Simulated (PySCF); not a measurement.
# C3H11NOSi2: a tour of settings, part 2 of 2

PySCF 2.14.0. Atoms count from 0. Earlier steps stand in the parts before.

### 5 Spin-spin couplings: CAM-B3LYP/IGLO-II

The job: settings as JSON, then the geometry in Å.

```
{"job": {"kind": "j", "xc": "CAM-B3LYP", "basis": "IGLO-II", "scf": {"guess": "huckel"}, "grid": 1}, "charge": 0, "multiplicity": 1}
C      2.401112     0.715720     0.519727
O      1.703125    -0.333308     1.115122
Si     1.145846    -1.696446     0.425503
C     -0.012721    -1.379188    -1.030362
C     -0.982593    -0.467293    -1.081972
Si    -1.478990     0.713993     0.297831
N     -2.833192     1.551034    -0.376956
H      1.851986     1.118454    -0.335078
H      2.530687     1.502579     1.264388
H      3.385102     0.382642     0.178501
H      2.256311    -2.506291    -0.102993
H      0.508892    -2.281945     1.596292
H      0.142551    -2.002729    -1.908285
H     -1.556620    -0.379524    -2.001617
H     -0.512004     1.785361     0.548048
H     -1.751405    -0.040392     1.532659
H     -3.572234     1.014260    -0.802064
H     -3.234613     2.309390     0.149601
```

With the program's defaults for keys left out, this is: CAM-B3LYP/IGLO-II indirect spin-spin coupling, non-relativistic, gas phase.

The log of the run:

```text
final grid: 65856 points
cycle   1  E = -828.4977273156  dE = -1.306e+00  |g| = 2.629e+00  |ddm| = 3.454e+00
cycle   2  E = -828.3698211351  dE =  1.279e-01  |g| = 2.771e+00  |ddm| = 3.182e+00
cycle   3  E = -829.8483803369  dE = -1.479e+00  |g| = 3.279e-01  |ddm| = 2.102e+00
cycle   4  E = -829.8629166304  dE = -1.454e-02  |g| = 1.662e-01  |ddm| = 3.014e-01
cycle   5  E = -829.8681959507  dE = -5.279e-03  |g| = 2.947e-02  |ddm| = 1.256e-01
cycle   6  E = -829.8683696769  dE = -1.737e-04  |g| = 8.176e-03  |ddm| = 2.553e-02
cycle   7  E = -829.8683875883  dE = -1.791e-05  |g| = 2.555e-03  |ddm| = 8.866e-03
cycle   8  E = -829.8683893867  dE = -1.798e-06  |g| = 9.809e-04  |ddm| = 2.785e-03
cycle   9  E = -829.8683897040  dE = -3.173e-07  |g| = 3.629e-04  |ddm| = 1.267e-03
cycle  10  E = -829.8683897491  dE = -4.515e-08  |g| = 1.225e-04  |ddm| = 4.516e-04
cycle  11  E = -829.8683897556  dE = -6.476e-09  |g| = 3.597e-05  |ddm| = 1.956e-04
cycle  12  E = -829.8683897560  dE = -4.245e-10  |g| = 2.072e-05  |ddm| = 4.596e-05
converged SCF energy = -829.8683897560

Indirect spin-spin couplings (Hz)
  i      j    bonds     total        FC       PSO       DSO        SD
  0 C    1 O    1     17.137    18.672    -1.404    -0.131         -
  0 C    2 Si   2      2.238     1.927     0.300     0.056    -0.045
  0 C    3 C    3      0.160     0.161    -0.001    -0.000         -
  0 C    5 Si   5     -0.684    -0.698     0.010    -0.014     0.017
  0 C    7 H    1    130.336   129.426     0.027     0.884         -
  0 C    8 H    1    138.724   137.918    -0.003     0.809         -
  0 C    9 H    1    129.037   128.100     0.105     0.832         -
  0 C   10 H    3      0.302     0.326     0.120    -0.143         -
  0 C   11 H    3      6.295     6.415     0.400    -0.520         -
  0 C   14 H    6      0.923     0.859    -0.255     0.319         -
  1 O    2 Si   1    -27.473   -21.428    -6.369     0.061     0.262
  1 O    3 C    2     -0.418    -0.429     0.003     0.009         -
  1 O    4 C    3     -0.038    -0.092     0.056    -0.003         -
  1 O    5 Si   4      0.497     0.536    -0.042     0.023    -0.020
  1 O    7 H    2     -2.050    -1.271    -0.848     0.069         -
  1 O    8 H    2     -9.655    -8.959    -0.742     0.047         -
  1 O    9 H    2     -2.643    -1.903    -0.829     0.089         -
  1 O   10 H    2     -3.430    -3.559    -0.035     0.164         -
  1 O   11 H    2    -19.887   -19.916     0.030    -0.002         -
  1 O   12 H    3     -0.965    -1.055    -0.119     0.209         -
  1 O   13 H    4      0.239     0.204    -0.110     0.145         -
  1 O   14 H    5     -0.658    -0.592     0.111    -0.177         -
  1 O   15 H    5     -0.585    -0.603     0.128    -0.110         -
  2 Si   3 C    1    -67.474   -67.563     1.548    -0.119    -1.339
  2 Si   4 C    2     -2.969    -2.208    -0.544     0.000    -0.217
  2 Si   5 Si   3      8.987     9.001     0.017     0.014    -0.044
  2 Si   7 H    3     -1.879    -1.997     0.063     0.056    -0.000
  2 Si   8 H    3    -12.390   -12.256    -0.410     0.389    -0.113
  2 Si   9 H    3     -0.898    -0.984    -0.001     0.106    -0.019
  2 Si  10 H    1   -192.581  -193.211     1.132    -0.357    -0.144
  2 Si  11 H    1   -221.436  -222.031     1.195    -0.376    -0.225
  2 Si  12 H    2    -11.879   -12.157     0.194     0.083     0.001
  2 Si  13 H    3    -18.980   -18.928    -0.292     0.246    -0.006
  2 Si  14 H    4      0.846     0.820    -0.001     0.017     0.011
  2 Si  15 H    4      0.500     0.448     0.122    -0.115     0.045
  3 C    4 C    1     55.181    66.071   -11.086     0.196         -
  3 C    5 Si   2     -6.693    -6.356    -0.229     0.002    -0.110
  3 C    6 N    3     -2.539    -2.469    -0.069     0.025    -0.026
  3 C    7 H    4      0.463     0.364    -0.182     0.281         -
  3 C    9 H    4      0.311     0.309     0.093    -0.091         -
  3 C   10 H    2     14.539    14.708    -0.104    -0.066         -
  3 C   11 H    2      9.547     9.686     0.051    -0.190         -
  3 C   12 H    1    135.349   134.723    -0.264     0.890         -
  3 C   13 H    2     -6.902    -4.794    -1.764    -0.344         -
  3 C   14 H    3      0.957     1.062     0.004    -0.108         -
  3 C   15 H    3      0.239     0.352    -0.093    -0.020         -
  3 C   17 H    4      1.683     1.739     0.309    -0.365         -
  4 C    5 Si   1    -71.890   -71.903     1.560    -0.114    -1.434
  4 C    6 N    2     -5.603    -5.608     0.022    -0.006    -0.011
  4 C   10 H    3      5.633     5.703     0.274    -0.345         -
  4 C   11 H    3      0.729     0.826     0.014    -0.111         -
  4 C   12 H    2     -7.207    -5.066    -1.794    -0.346         -
  4 C   13 H    1    138.475   138.059    -0.504     0.920         -
  4 C   14 H    2      4.154     4.254     0.058    -0.159         -
  4 C   15 H    2     12.589    12.729    -0.027    -0.113         -
  4 C   16 H    3      0.643     0.673    -0.140     0.111         -
  4 C   17 H    3      7.930     8.021     0.380    -0.470         -
  5 Si   6 N    1     11.603    13.555    -2.352     0.032     0.367
  5 Si   7 H    6     -0.517    -0.551     0.176    -0.199     0.057
  5 Si  10 H    4     -0.246    -0.289    -0.176     0.215     0.004
  5 Si  11 H    4      0.861     0.847     0.040    -0.055     0.029
  5 Si  12 H    3    -20.037   -20.024    -0.249     0.256    -0.019
  5 Si  13 H    2     -6.324    -6.492     0.060     0.103     0.005
  5 Si  14 H    1   -203.001  -203.512     1.026    -0.355    -0.159
  5 Si  15 H    1   -194.820  -195.404     1.074    -0.333    -0.158
  5 Si  16 H    2      1.160     0.495     0.395     0.342    -0.073
  5 Si  17 H    2     -0.734    -1.371     0.407     0.345    -0.115
  6 N   12 H    4     -0.512    -0.514    -0.093     0.092     0.003
  6 N   13 H    3     -0.986    -0.952     0.021    -0.073     0.019
  6 N   14 H    2     -8.453    -8.545     0.020     0.064     0.008
  6 N   15 H    2     -0.843    -0.913    -0.082     0.155    -0.004
  6 N   16 H    1    -68.880   -65.120    -3.012    -0.317    -0.431
  6 N   17 H    1    -69.617   -65.884    -2.997    -0.308    -0.428
  7 H    8 H    2    -11.063   -10.987     2.189    -2.265         -
  7 H    9 H    2    -10.128   -10.077     2.130    -2.181         -
  7 H   11 H    4     -0.841    -0.492     1.377    -1.725         -
  7 H   14 H    7      0.304    -0.109    -1.952     2.364         -
  8 H    9 H    2    -11.150   -11.041     2.312    -2.421         -
  8 H   10 H    4     -0.348    -0.152     1.299    -1.495         -
  8 H   11 H    4     -0.251    -0.066     1.165    -1.350         -
  8 H   14 H    7      0.218    -0.017    -0.987     1.223         -
  9 H   10 H    4      0.423     0.367    -0.614     0.670         -
  9 H   11 H    4     -0.842    -0.517     1.373    -1.698         -
  9 H   15 H    7      0.210     0.327     0.843    -0.960         -
 10 H   11 H    2     13.689    14.325     1.515    -2.151         -
 10 H   12 H    3      0.429     0.349    -0.316     0.396         -
 10 H   13 H    4      1.465     1.655     0.991    -1.181         -
 10 H   14 H    5     -0.333    -0.099     0.788    -1.021         -
 10 H   15 H    5     -0.310    -0.043     0.825    -1.093         -
 10 H   16 H    6     -0.182    -0.008     0.655    -0.829         -
 10 H   17 H    6     -0.213    -0.021     0.805    -0.997         -
 11 H   12 H    3      2.523     2.825     1.255    -1.557         -
 11 H   13 H    4     -1.487    -1.290     1.022    -1.219         -
 11 H   14 H    5      0.684     0.806     0.282    -0.404         -
 11 H   15 H    5      0.283    -0.016    -1.117     1.416         -
 11 H   17 H    6     -0.202    -0.071     0.560    -0.692         -
 12 H   13 H    3     17.922    18.395    -0.470    -0.003         -
 12 H   14 H    4     -1.668    -1.466     1.016    -1.218         -
 12 H   15 H    4     -1.391    -1.213     1.002    -1.180         -
 12 H   17 H    5      0.428     0.587     1.132    -1.291         -
 13 H   14 H    3      2.081     2.369     1.177    -1.465         -
 13 H   15 H    3      2.565     2.887     1.418    -1.740         -
 13 H   16 H    4      0.164    -0.014    -1.168     1.346         -
 13 H   17 H    4     -0.164    -0.070     1.553    -1.647         -
 14 H   15 H    2     16.759    17.300     1.218    -1.758         -
 14 H   16 H    3      9.501     9.947     2.498    -2.944         -
 14 H   17 H    3      0.188     0.339     0.222    -0.373         -
 15 H   16 H    3     -1.661    -1.363     0.950    -1.248         -
 15 H   17 H    3     -1.532    -1.249     0.850    -1.133         -
 16 H   17 H    2     -9.816   -10.654     5.395    -4.558         -
```

It took 2 min on 1 thread of Arm Neoverse V1, shared host; peak memory 1.3 GiB.

In short: J(Si2,H10) -207.0 Hz, J(Si5,H14) -198.9 Hz, J(C4,H13) 138.5 Hz (means over like pairs).

### 6 Nuclear shieldings: PBE0/MINI

Same as in step 5 but for these lines:

```diff
@@ -1,2 +1,2 @@
-{"job": {"kind": "j", "xc": "CAM-B3LYP", "basis": "IGLO-II", "scf": {"guess": "huckel"}, "grid": 1}, "charge": 0, "multiplicity": 1}
+{"job": {"kind": "nmr", "xc": "PBE0", "basis": "MINI", "pop": false, "scf": {"guess": "huckel"}}, "charge": 0, "multiplicity": 1}
 C      2.401112     0.715720     0.519727
```

Level: GIAO PBE0/MINI NMR shielding, non-relativistic, gas phase.

The log of the run:

```text
final grid: 138768 points
cycle   1  E = -819.9261958634  dE =  2.126e+00  |g| = 3.261e+00  |ddm| = 7.945e+00
cycle   2  E = -808.5942580722  dE =  1.133e+01  |g| = 3.947e+00  |ddm| = 1.442e+01
cycle   3  E = -821.5923010575  dE = -1.300e+01  |g| = 1.923e+00  |ddm| = 1.437e+01
cycle   4  E = -824.0169897959  dE = -2.425e+00  |g| = 7.476e-01  |ddm| = 5.308e+00
cycle   5  E = -824.1891529570  dE = -1.722e-01  |g| = 2.426e-01  |ddm| = 1.834e+00
cycle   6  E = -824.2060936741  dE = -1.694e-02  |g| = 1.111e-01  |ddm| = 4.727e-01
cycle   7  E = -824.2095929195  dE = -3.499e-03  |g| = 6.541e-02  |ddm| = 1.775e-01
cycle   8  E = -824.2107073519  dE = -1.114e-03  |g| = 3.574e-02  |ddm| = 1.086e-01
cycle   9  E = -824.2111943855  dE = -4.870e-04  |g| = 7.766e-03  |ddm| = 6.865e-02
cycle  10  E = -824.2112157951  dE = -2.141e-05  |g| = 1.814e-03  |ddm| = 1.842e-02
cycle  11  E = -824.2112169892  dE = -1.194e-06  |g| = 2.526e-04  |ddm| = 3.787e-03
cycle  12  E = -824.2112170196  dE = -3.047e-08  |g| = 2.000e-05  |ddm| = 7.365e-04
cycle  13  E = -824.2112170199  dE = -2.265e-10  |g| = 4.637e-06  |ddm| = 7.424e-05
converged SCF energy = -824.2112170199

GIAO shielding tensors (ppm)
atom      isotropic    diamagn.    paramagn.     s11        s22        s33       span
  0 C      166.509     241.494     -74.985    144.169    146.786    208.572     64.403
  1 O      490.949     378.976     111.974    280.484    573.599    618.765    338.281
  2 Si     666.774     871.982    -205.208    591.589    652.672    756.062    164.472
  3 C      101.914     243.741    -141.827     17.536     77.629    210.578    193.042
  4 C       96.532     242.936    -146.404     14.594     73.819    201.181    186.586
  5 Si     663.184     871.530    -208.347    605.433    633.251    750.867    145.435
  6 N      368.454     304.257      64.197    269.350    303.385    532.626    263.276
  7 H       28.580      23.578       5.002     22.547     29.931     33.262     10.715
  8 H       27.612      26.616       0.996     23.280     24.544     35.011     11.731
  9 H       28.522      28.106       0.416     23.655     25.741     36.171     12.516
 10 H       27.015      29.465      -2.450     21.822     24.613     34.610     12.788
 11 H       27.117      28.455      -1.339     23.451     24.137     33.762     10.310
 12 H       23.794      28.965      -5.171     20.849     24.090     26.444      5.595
 13 H       23.376      28.415      -5.039     20.193     23.172     26.763      6.570
 14 H       27.554      26.781       0.773     22.014     27.537     33.111     11.097
 15 H       27.461      27.876      -0.414     22.406     27.302     32.676     10.270
 16 H       32.631      27.709       4.922     21.754     29.650     46.490     24.736
 17 H       32.835      28.159       4.676     21.790     27.993     48.723     26.933
```

Wall time 6.4 s (1 thread of Arm Neoverse V1, shared host); peak memory 0.46 GiB.

The references, computed at this level on geometries of the same kind, shield at (ppm): 1H TMS 30.72, 13C TMS 226.7, 29Si TMS 615.8, 15N NH3 301.5, 17O H2O 376.3. Their shielding less the atom's gives the shift. The references are single molecules in the gas phase, so shifts against H2O, NH3, PH3, H3PO4 or CFCl3 are not on the usual liquid scales and can be off by tens of ppm. Atoms listed in one row are averaged.

```csv
atoms,environment,σ (ppm),δ (ppm)
C4,alkene CH,96.5,130.2
C3,alkene CH,101.9,124.8
C0,methyl carbon bonded to O,166.5,60.2
H13,hydrogen on an alkene CH,23.38,7.35
H12,hydrogen on an alkene CH,23.79,6.93
"H10, H11","hydrogen on a silicon bonded to C, O",27.07,3.66
"H14, H15","hydrogen on a silicon bonded to C, N",27.51,3.21
"H7, H8, H9",hydrogen on a methyl carbon bonded to O,28.24,2.48
"H16, H17",hydrogen on a nitrogen bonded to Si,32.73,-2.01
O1,"oxygen bonded to C, Si",490.9,-114.6
Si5,"silicon bonded to C, N, 2 H",663.2,-47.4
Si2,"silicon bonded to C, O, 2 H",666.8,-51.0
N6,"nitrogen bonded to Si, 2 H",368.5,-66.9
```

### 7 Side by side: spin-spin couplings

Couplings (Hz), each a mean over the pairs like the one named, with basis size and wall time:

```csv
run,Si2–H10,Si5–H14,C4–H13,C3–H12,C0–H7,C4–Si5,N6–H16,functions,time
PBE0/IGLO-II,-198.7,-190.8,135.2,132.3,129.1,-69.9,-67.3,246,81 s
CAM-B3LYP/IGLO-II,-207.0,-198.9,138.5,135.3,132.7,-71.9,-69.2,246,2 min
```

### 8 Results

What follows sums up all 2 parts.

| quantity | value |
| --- | --- |
| largest coupling of the table (PBE0/IGLO-II) | 1J(Si,H) Si2–H10, -198.7 Hz |
| 13C shifts against TMS (PBE0/MINI) | 130.2, 124.8, 60.2 ppm |
| 1H shifts against TMS (PBE0/MINI, means over atoms taken as alike) | 7.35, 6.93, 3.66, 3.21, 2.48, -2.01 ppm |
| 17O shifts against H2O (PBE0/MINI) | -114.6 ppm |
| 29Si shifts against TMS (PBE0/MINI) | -47.4, -51.0 ppm |
| 15N shifts against NH3 (PBE0/MINI) | -66.9 ppm |
| range of J(Si2,H10), mean over like pairs | -207.0 to -198.7 Hz |
| property runs in this session | 5, of which 0 failed and 3 gave unsound results |

What this shows: A minimal basis gives no usable values, so read them as a test of settings alone. In the run at PBE0/IGLO-II, the largest coupling of the table is Si2–H10 (mean over like pairs), -198.7 Hz, of which the Fermi-contact term gives -199.3 Hz. Couplings across rotatable bonds belong to this one conformer; where others are populated, the observed values are averages. At PBE0/MINI: The largest span, 338 ppm, is at O1, where the paramagnetic term is 112 ppm. The coupling Si2–H10, as a mean over pairs of its kind, runs from -207.0 Hz (CAM-B3LYP/IGLO-II) to -198.7 Hz (PBE0/IGLO-II).
